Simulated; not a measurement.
# Cs2Cu: a trial structure relaxed, part 2 of 2

Where does Cs2Cu go from the start given, Li2Pt type (P6/mmm, No. 191)?

DFT PBE, scalar-relativistic, plane waves, PAW.

## (4) Second relaxation, mesh chosen anew

input.yaml

```yaml
crystal:
  lattice:
    - [6.5978728876, 0.0, 0.0]
    - [-3.2989364438, 5.7139255316, 0.0]
    - [0.0, 0.0, 4.3845166706]
  atoms:
    - { symbol: Cs, position: [0.3333333333, 0.6666666667, 0.5] }
    - { symbol: Cs, position: [0.6666666667, 0.3333333333, 0.5] }
    - { symbol: Cu, position: [0.0, 0.0, 0.0] }
basis:
  ecutwfc: 420
kpoints:
  mp_grid: { grid: [12, 12, 10] }
hamiltonian:
  xc: pbe
scf:
  occupations: { method: gaussian, width: 0.1 }
output:
  forces: true
  stress: true
  eigenvalues: true
relax:
  adjacent_minimum: "off"
  f_tol: 0.01
  max_steps: 80
  cell: { stress_tol: 0.05 }
```

The run is started by

```bash
$ dft run input.yaml --threads 1 --pin off --max-ram 2560MiB --backend cpu --events-out ev --progress --plain --runs-dir out
```

Output (excerpt; [...] marks lines left out):

```text
Warning: RAYON_NUM_THREADS=1 ignored (pool sized by the plan → 1); use --threads N
[...]
Pseudopotentials: kind: paw
Pseudopotential: Cs, paw, valence charge 9, recommended cutoff 420 eV (normal), Cs.paw
Pseudopotential: Cu, paw, valence charge 19, recommended cutoff 420 eV (normal), Cu.paw
Functional definition: PBE
[...]
Crystal: 3 atoms, lattice volume = 165.295 Å³
Basis set: ecut = 420 eV, 3219 PW (Γ), exchange–correlation on 90×90×60 points (8 copies of the dense FFT grid, shifted against one another)
Bands: 23, of which v1, the nominal top of the filled ones, is band 19 counted from 1 (18 counted from 0)
Symmetry: 24 space group operations
Space group: P6/mmm (ITA 191), of the structure as read, at distance tolerance 5.5e-5 Å
k-points: 114 of 1440
[...]
SCF iter   1: F=—  HF=-17965.067219 eV  |F-HF|=—  |Δ(HF+E_count)|=         —  Δρ=4.99e-3  dr2=4.20e-2  ethr=1.77e-3  ⟨swp⟩=6.3  Hψ=12817  notcnv=0
[...]
  atom   3  Cu     0.00000000    -0.00000000     0.00000000
[...]
--- Stress (GPa, compression-positive) ---
       -0.019881       0.000000       0.000000
        0.000000      -0.019881      -0.000000
        0.000000      -0.000000       0.004696
  P = ⅓ Tr σ = -0.0117 GPa (-0.117 kbar)
--- Band table (eV; the first three rows and the last of 114) ---
[... band rows left out ...]
[...]
--- Relaxed structure (3 steps of the walk, 3 accepted, 1 SCFs on fresh bases) ---
  F+E_penalty+E_count = -17965.06389315 eV   max|allowed force component| = 5.551e-17 eV/Å   (the final SCF, on the basis selected at the relaxed cell)
  cell:  # Å, volume = 163.5476 Å³
    - [6.591476577864657, 3.8396901378615386e-33, -7.717970126354851e-35]
    - [-3.2957382889323283, 5.708386164880909, -1.0172157352868328e-18]
    - [-5.128860355251764e-35, -7.805490856147053e-19, 4.346583874671047]
  atoms:
    - { symbol: Cs, position: [0.3333333333333333, 0.6666666666666666, 0.5] }
    - { symbol: Cs, position: [0.6666666666666666, 0.3333333333333333, 0.5] }
    - { symbol: Cu, position: [9.568369856702491e-35, 1.8163734232599603e-34, 0.0] }
```

Wall time 61 s (1 thread of AMD EPYC 9B14 (Zen 4), shared host); peak memory 0.7 GiB.

The steps of the relaxation:

| step | E - E(step 1) (eV/cell) | largest force component (eV/Å) | pressure (GPa) | volume (Å³) |
| --- | --- | --- | --- | --- |
| 1 | 0.0000 | 0.0000 | -0.04 | 165.30 |
| 2 | -0.0001 | 0.0000 | -0.04 | 165.07 |
| 3 | -0.0005 | 0.0000 | -0.01 | 163.55 |
| 4 | -0.0004 | 0.0000 | -0.01 | 163.55 |

Step 1 is the start. Step 4 repeats the geometry before it on a plane-wave basis chosen anew for that cell, so its energy need not be comparable with the rows above.

|  | before | after | change |
| --- | --- | --- | --- |
| a (Å) | 6.598 | 6.591 | -0.1 % |
| b (Å) | 6.598 | 6.591 | -0.1 % |
| c (Å) | 4.385 | 4.347 | -0.9 % |
| volume (Å³/atom) | 55.10 | 54.52 | -1.1 % |
| shortest distance (Å) | 3.809 | 3.806 | -0.1 % |
| space group (0.01 Å) | P6/mmm | P6/mmm | same |

The run keeps the 24 symmetry operations of the start, so it could not have lowered the symmetry.

## (5) Results

The summary covers parts 1 to 2. Changes of volume or cell count from the first structure of part 1.

Formation energies count from the elements, computed with the same settings in runs not shown here.

| quantity | value |
| --- | --- |
| cell | a = 6.591 Å, b = 6.591 Å, c = 4.347 Å, α = 90.00°, β = 90.00°, γ = 120.00° |
| space group | P6/mmm (No. 191) |
| volume | 54.52 Å³/atom |
| gap on the mesh | none (metal) |
| formation energy from the elements | +0.548 eV/atom |

**Reading.** The space group stayed P6/mmm, and from the first guess the volume went from 34.95 to 54.52 Å³/atom. The formation energy of +0.55 eV/atom is positive, so the elements lie lower than this structure; another structure of the compound can lie lower.
